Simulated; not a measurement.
# MnIr: the cost of one run

Program: an electronic-structure code. Level of theory: DFT PBE, scalar-relativistic, plane waves, PAW. These are calculated values, not measurements.

2 further runs of the same task are left out: 1 that didn't finish, 1 set aside as unsound or not needed. Runs told in other sessions of the task aren't counted.

### Step 1. The structure to begin with

The structure is tetragonal, space group P4/mmm (No. 123). Conventional cell: a = 2.726 Å, b = 2.726 Å, c = 3.643 Å, α = 90.00°, β = 90.00°, γ = 90.00°. Around Mn (site symmetry 4/mmm) lie 8 Ir at 2.65 Å and 4 Mn at 2.73 Å. Around Ir (site symmetry 4/mmm) lie 8 Mn at 2.65 Å and 4 Ir at 2.73 Å.

Coordinates:

```
CELL_PARAMETERS angstrom
2.72590 0.00000 0.00000
0.00000 2.72590 0.00000
0.00000 0.00000 3.64300
ATOMIC_POSITIONS crystal
Mn 0.50000 0.50000 0.50000
Ir 0.00000 0.00000 0.00000
```

The cell is the deposited one, not relaxed. An earlier run on this cell at PBE gave -9.47 GPa at 13.535 Å³/atom (12×12×10 mesh), a metal on this mesh, spin moments in the atoms' spheres Mn 1.82; Ir -0.12 μB. The cell is stretched at this level.

### Step 2. Exchange couplings, spin waves and anisotropy by the force theorem

File input.yaml:

```yaml
crystal:
  lattice:
    - [2.7258980836, 0.0, 0.0]
    - [0.0, 2.7258980836, 0.0]
    - [0.0, 0.0, 3.6430019273]
  atoms:
    - { symbol: Mn, position: [0.5, 0.5, 0.5], spin: 2.0 }
    - { symbol: Ir, position: [0.0, 0.0, 0.0] }
basis:
  ecutwfc: 420
  ecutrho_ratio: 4
kpoints:
  mp_grid: { grid: [12, 12, 8] }
  band_path:
    path:
      - [[0.0, 0.0, 0.0], [0.0, 0.5, 0.0], [0.5, 0.5, 0.0], [0.0, 0.0, 0.0], [0.0, 0.0, 0.5], [0.0, 0.5, 0.5], [0.5, 0.5, 0.5], [0.0, 0.0, 0.5]]
      - [[0.0, 0.5, 0.0], [0.0, 0.5, 0.5]]
      - [[0.5, 0.5, 0.0], [0.5, 0.5, 0.5]]
    npoints: 6
hamiltonian:
  xc: pbe
scf:
  occupations: { method: gaussian, width: 0.05 }
  lower_state_search: "off"
output:
  forces: true
  stress: true
  eigenvalues: true
  populations: true
  eigenstates:
    nscf_kmesh: { grid: [12, 12, 8] }
    top_band: c36
    exchange_couplings: { magnetic: [{ site: 0 }] }
    magnetocrystalline_anisotropy: {}
magnetization:
  spin_polarized: true
checkpoint:
  read: start.run
  write: ck
  compress: false
  write_wavefunctions: false
  write_every: 100000
```

It reads its starting density from start.run, saved by an earlier run on this cell.

Launch:

```
dft run input.yaml --threads 4 --pin off --max-ram 9216MiB --backend cpu --events-out ev --progress --plain --runs-dir out
```

What time and memory should one allow on 4 threads of Arm Neoverse V2, shared host?

About 2 min, with a peak of 1.1 GiB.
